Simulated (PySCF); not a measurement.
# 4-(methylthio)benzoyl fluoride (3d) (C₈H₇FOS): NMR shifts in solvents

Aim: compute the NMR shifts of 4-(methylthio)benzoyl fluoride (3d) (C₈H₇FOS) (`CSc1ccc(C(=O)F)cc1`), and see what a dielectric continuum does where one was used.

The runs use PySCF 2.14.0, with density-fitted response routines of our own; the level of theory stands in each step. All values are computed, except where a source is named. Atoms are numbered from 0 throughout.

### Step 1. The starting structure

18 atoms, charge 0, multiplicity 1; geometry from: GFN2-xTB. The atoms were then displaced at random by about 0.01 Å, so the start is not that level's minimum.

Bonds of the start (Å): C0–S1 1.81, S1–C2 1.77, C2–C3 1.38, C3–C4 1.41, C4–C5 1.39, C5–C6 1.44, C6–O7 1.19, C6–F8 1.38, C5–C9 1.41, C9–C10 1.37, C10–C2 1.40, C0–H11 1.08, C0–H12 1.04, C0–H13 1.13, C3–H14 1.04, C4–H15 1.08, C9–H16 1.06, C10–H17 1.07.

### Step 2. Geometry optimisation at PBE0-D3(BJ)/def2-SVP

Job settings and geometry (Å):

```
{"job": {"xc": "PBE0", "basis": "def2-SVP", "d3": "d3bj", "grid": 1, "shake": 0.01, "kind": "geom"}, "charge": 0, "multiplicity": 1}
C      3.221690     1.147330     0.669080
S      2.374800    -0.292530     1.361650
C      0.760930    -0.277220     0.638040
C      0.367010     0.694390    -0.255280
C     -0.945480     0.605540    -0.773060
C     -1.801830    -0.423450    -0.392510
C     -3.123610    -0.463490    -0.966950
O     -3.616850     0.284130    -1.754270
F     -3.875210    -1.515250    -0.484890
C     -1.349500    -1.397030     0.525220
C     -0.081490    -1.319310     1.032560
H      3.276280     1.081730    -0.408180
H      4.168700     1.189670     1.087940
H      2.651760     2.076170     0.961700
H      0.967480     1.494850    -0.556020
H     -1.301300     1.368170    -1.452390
H     -1.997980    -2.189710     0.808430
H      0.277060    -2.052020     1.726550
```

Launch:

```bash
> OMP_NUM_THREADS=1 python probes_run.py task.json out
```

This one command runs all jobs of the session in turn.

Standard output:

```text
step   0  E = -881.19668812  max force = 0.065656
step   1  E = -881.20549646  max force = 0.012920
step   2  E = -881.20602035  max force = 0.008579
step   3  E = -881.20642197  max force = 0.002253
step   4  E = -881.20639453  max force = 0.003580
step   5  E = -881.20652345  max force = 0.000638
step   6  E = -881.20652435  max force = 0.000771
step   7  E = -881.20654694  max force = 0.000463
step   8  E = -881.20655426  max force = 0.000371
optimisation converged
```

Run time: 2.7 min. Hardware: 1 thread of Arm Neoverse V2, shared host; peak memory 0.87 GiB.

Along the way:

```tsv
step	energy from step 0 (eV)	largest force component (eV/Å)
0	0.0000	3.3762
1	-0.2397	0.6644
2	-0.2539	0.4412
3	-0.2649	0.1159
4	-0.2641	0.1841
5	-0.2676	0.0328
6	-0.2677	0.0396
7	-0.2683	0.0238
8	-0.2685	0.0191
```

Close pairs (by a distance rule), those that changed most:

```tsv
bond	before (Å)	after (Å)	change (Å)
C0–H12	1.036	1.098	+0.062
C3–H14	1.045	1.090	+0.045
C6–F8	1.380	1.345	-0.034
C5–C6	1.442	1.471	+0.029
C0–H13	1.128	1.100	-0.029
C9–H16	1.063	1.091	+0.028
C2–C3	1.377	1.404	+0.026
C3–C4	1.414	1.388	-0.026
```

The final coordinates are the input of the step that follows.

```tsv
at the end point	value
point group (found at 0.08 Å tolerance)	Cs
rotational constants (GHz, main isotopes)	3.068, 0.443, 0.388
dipole moment (D)	4.48
```

### Step 3. Nuclear shieldings: PBE0/pcSseg-1 in benzene

Job settings and geometry (Å):

```
{"job": {"kind": "nmr", "xc": "PBE0", "basis": "pcSseg-1", "solvent": "benzene", "pop": true}, "charge": 0, "multiplicity": 1}
C      3.174001     1.192647     0.670976
S      2.396957    -0.269120     1.372242
C      0.798217    -0.269177     0.656646
C      0.326463     0.706195    -0.235677
C     -0.959142     0.613699    -0.749999
C     -1.797759    -0.446469    -0.389131
C     -3.148942    -0.494179    -0.968102
O     -3.638549     0.277790    -1.726276
F     -3.846988    -1.563144    -0.544305
C     -1.329056    -1.420695     0.503870
C     -0.047395    -1.333303     1.019933
H      3.249208     1.127780    -0.424134
H      4.187826     1.215768     1.092903
H      2.649356     2.113711     0.963378
H      0.958733     1.542721    -0.533360
H     -1.336117     1.367295    -1.444834
H     -1.979499    -2.249022     0.788095
H      0.314212    -2.095793     1.714112
```

Level: GIAO PBE0/pcSseg-1 NMR shielding, non-relativistic, IEF-PCM benzene.

Standard output:

```text
coarse grid: 16824 points
cycle   1  E = -881.3676989307  dE =  1.945e+00  |g| = 8.856e-01  |ddm| = 4.376e+00
cycle   2  E = -881.0254481899  dE =  3.423e-01  |g| = 1.637e+00  |ddm| = 1.983e+00
cycle   3  E = -881.5063268057  dE = -4.809e-01  |g| = 2.257e-01  |ddm| = 1.443e+00
cycle   4  E = -881.5149372968  dE = -8.610e-03  |g| = 7.586e-02  |ddm| = 2.430e-01
cycle   5  E = -881.5158074595  dE = -8.702e-04  |g| = 1.712e-02  |ddm| = 6.360e-02
cycle   6  E = -881.5158715198  dE = -6.406e-05  |g| = 5.537e-03  |ddm| = 2.367e-02
cycle   7  E = -881.5158781705  dE = -6.651e-06  |g| = 1.961e-03  |ddm| = 7.282e-03
final grid: 161832 points
cycle   8  E = -881.6006399849  dE = -3.124e-05  |g| = 1.386e-02  |ddm| = 6.175e-02
cycle   9  E = -881.6005730968  dE =  6.689e-05  |g| = 2.302e-02  |ddm| = 3.383e-02
cycle  10  E = -881.6006804698  dE = -1.074e-04  |g| = 2.921e-03  |ddm| = 2.135e-02
cycle  11  E = -881.6006821109  dE = -1.641e-06  |g| = 3.209e-04  |ddm| = 2.534e-03
cycle  12  E = -881.6006821256  dE = -1.466e-08  |g| = 1.756e-04  |ddm| = 5.373e-04
cycle  13  E = -881.6006821321  dE = -6.463e-09  |g| = 5.490e-05  |ddm| = 2.097e-04
cycle  14  E = -881.6006821328  dE = -7.633e-10  |g| = 1.754e-05  |ddm| = 6.949e-05
converged SCF energy = -881.6006821328

GIAO shielding tensors (ppm)
atom      isotropic    diamagn.    paramagn.     s11        s22        s33       span
  0 C      167.589     251.199     -83.610    159.859    161.065    181.844     21.985
  1 S      473.392    1056.315    -582.923    309.251    414.830    696.096    386.844
  2 C       25.741     262.602    -236.861    -58.449    -18.699    154.372    212.822
  3 C       58.464     253.881    -195.417    -44.943     42.927    177.409    222.352
  4 C       44.339     252.426    -208.087    -65.727     23.473    175.271    240.998
  5 C       61.144     264.468    -203.324    -25.019     49.976    158.475    183.494
  6 C       20.313     248.355    -228.043    -87.908     45.092    103.754    191.662
  7 O      -68.245     403.423    -471.669   -309.530   -173.433    278.226    587.756
  8 F      167.265     475.858    -308.593    -51.795    255.026    298.565    350.360
  9 C       48.107     248.924    -200.817    -53.774     23.348    174.748    228.522
 10 C       53.591     250.909    -197.318    -47.347     43.974    164.148    211.495
 11 H       28.810      30.382      -1.572     24.296     26.186     35.949     11.654
 12 H       28.868      26.284       2.584     23.459     26.135     37.010     13.551
 13 H       28.789      30.153      -1.365     24.265     26.124     35.977     11.712
 14 H       24.101      34.972     -10.871     18.879     22.956     30.468     11.589
 15 H       22.923      32.848      -9.926     18.644     22.692     27.432      8.788
 16 H       23.255      30.442      -7.187     18.824     23.385     27.555      8.731
 17 H       23.765      30.861      -7.096     19.102     23.252     28.942      9.840
```

Wall time 44 s (1 thread of Arm Neoverse V2, shared host); peak memory 1.4 GiB.

The references, computed at this level on geometries of the same kind, shield at (ppm): 1H TMS 31.25, 13C TMS 184.9, 19F CFCl3 178.7, 17O H2O 338.8, 33S CS2 496. Their shielding less the atom's gives the shift. The references are single molecules in the same continuum, so shifts against H2O, NH3, PH3, H3PO4 or CFCl3 are not on the usual liquid scales and can be off by tens of ppm. Atoms listed in one row are averaged.

```tsv
atoms	environment	σ (ppm)	δ (ppm)
C6	carbonyl carbon	20.3	164.6
C2	aromatic carbon bearing sulfur	25.7	159.1
C4, C9	aromatic CH	46.2	138.7
C3, C10	aromatic CH	56.0	128.9
C5	substituted aromatic carbon	61.1	123.7
C0	methyl carbon bonded to S	167.6	17.3
H15, H16	hydrogen on an aromatic CH	23.09	8.17
H14, H17	hydrogen on an aromatic CH	23.93	7.32
H11, H12, H13	hydrogen on a methyl carbon bonded to S	28.82	2.43
S1	sulfide sulfur	473	22
O7	carbonyl oxygen	-68.2	407.0
F8	fluorine bonded to C	167.3	11.5
```

Charges from the same density, by scheme (e):

```tsv
atoms	Mulliken	IAO	Hirshfeld	ESP fit
C0	-0.42	-0.51	-0.11	-0.36
S1	0.12	0.19	0.04	-0.12
C2	-0.33	-0.09	0.00	-0.02
C3, C10	-0.01	-0.17	-0.06	-0.01
C4, C9	0.05	-0.12	-0.03	-0.33
C5	-0.47	-0.10	-0.04	0.09
C6	0.72	0.61	0.22	0.66
O7	-0.38	-0.42	-0.25	-0.49
F8	-0.27	-0.29	-0.08	-0.25
```

Mayer bond orders: C0–S1 1.01, S1–C2 1.11, C2–C3 1.30, C3–C4 1.47, C4–C5 1.36, C5–C6 1.04, C6–O7 2.02, C6–F8 0.97, C5–C9 1.31, C9–C10 1.49, C10–C2 1.33.

Ring of atoms C2, C3, C4, C5, C9, C10: NICS(0) -7.4, NICS(1) -10.3, NICS(1)zz -23.9 ppm (means of both faces).

### Step 4. Nuclear shieldings: PBE0/pcSseg-1 in chloroform

Settings changed since step 3:

```diff
@@ -1,2 +1,2 @@
-{"job": {"kind": "nmr", "xc": "PBE0", "basis": "pcSseg-1", "solvent": "benzene", "pop": true}, "charge": 0, "multiplicity": 1}
+{"job": {"kind": "nmr", "xc": "PBE0", "basis": "pcSseg-1", "solvent": "chloroform", "pop": false}, "charge": 0, "multiplicity": 1}
 C      3.174001     1.192647     0.670976
```

Level: GIAO PBE0/pcSseg-1 NMR shielding, non-relativistic, IEF-PCM chloroform.

Standard output:

```text
coarse grid: 16824 points
cycle   1  E = -881.3732360784  dE =  1.939e+00  |g| = 8.806e-01  |ddm| = 4.375e+00
cycle   2  E = -881.0546927101  dE =  3.185e-01  |g| = 1.596e+00  |ddm| = 1.923e+00
cycle   3  E = -881.5106075395  dE = -4.559e-01  |g| = 2.112e-01  |ddm| = 1.381e+00
cycle   4  E = -881.5180501710  dE = -7.443e-03  |g| = 7.308e-02  |ddm| = 2.250e-01
cycle   5  E = -881.5188577300  dE = -8.076e-04  |g| = 1.586e-02  |ddm| = 6.007e-02
cycle   6  E = -881.5189123869  dE = -5.466e-05  |g| = 4.955e-03  |ddm| = 2.120e-02
cycle   7  E = -881.5189176390  dE = -5.252e-06  |g| = 1.666e-03  |ddm| = 6.212e-03
final grid: 161832 points
cycle   8  E = -881.6036646977  dE = -3.307e-05  |g| = 1.352e-02  |ddm| = 6.209e-02
cycle   9  E = -881.6036066066  dE =  5.809e-05  |g| = 2.193e-02  |ddm| = 3.207e-02
cycle  10  E = -881.6037032651  dE = -9.666e-05  |g| = 2.818e-03  |ddm| = 1.989e-02
cycle  11  E = -881.6037047912  dE = -1.526e-06  |g| = 2.939e-04  |ddm| = 2.405e-03
cycle  12  E = -881.6037048030  dE = -1.180e-08  |g| = 1.585e-04  |ddm| = 4.635e-04
cycle  13  E = -881.6037048078  dE = -4.859e-09  |g| = 4.985e-05  |ddm| = 1.808e-04
cycle  14  E = -881.6037048085  dE = -6.194e-10  |g| = 1.503e-05  |ddm| = 6.133e-05
converged SCF energy = -881.6037048085

GIAO shielding tensors (ppm)
atom      isotropic    diamagn.    paramagn.     s11        s22        s33       span
  0 C      167.695     251.138     -83.443    159.978    160.932    182.177     22.199
  1 S      472.948    1056.388    -583.440    308.468    414.260    696.116    387.647
  2 C       25.064     262.769    -237.705    -58.987    -20.048    154.228    213.215
  3 C       57.877     253.615    -195.738    -45.286     41.036    177.880    223.165
  4 C       44.332     252.258    -207.926    -65.609     23.203    175.403    241.012
  5 C       61.548     264.857    -203.309    -24.152     50.481    158.316    182.468
  6 C       19.713     248.574    -228.861    -87.586     44.942    101.781    189.367
  7 O      -60.627     403.660    -464.287   -297.507   -162.940    278.566    576.072
  8 F      167.919     475.816    -307.897    -49.926    254.952    298.731    348.657
  9 C       47.971     248.681    -200.710    -53.799     22.646    175.066    228.866
 10 C       53.321     250.784    -197.464    -47.480     42.943    164.499    211.980
 11 H       28.742      30.253      -1.510     24.192     26.125     35.911     11.719
 12 H       28.802      26.152       2.650     23.362     26.044     36.999     13.637
 13 H       28.720      30.024      -1.304     24.161     26.061     35.937     11.775
 14 H       23.969      34.803     -10.835     18.708     22.865     30.332     11.624
 15 H       22.896      32.870      -9.974     18.607     22.674     27.409      8.803
 16 H       23.201      30.428      -7.226     18.749     23.356     27.499      8.750
 17 H       23.684      30.790      -7.106     19.001     23.198     28.853      9.852
```

It took 37 s on 1 thread of Arm Neoverse V2, shared host; peak memory 1.3 GiB.

In short: δ C6 165.5, C2 160.1, C4 139.0, C3 129.6, H15 8.20, H14 7.42 ppm (means over like atoms).

(Continued in part 2 of 2.)
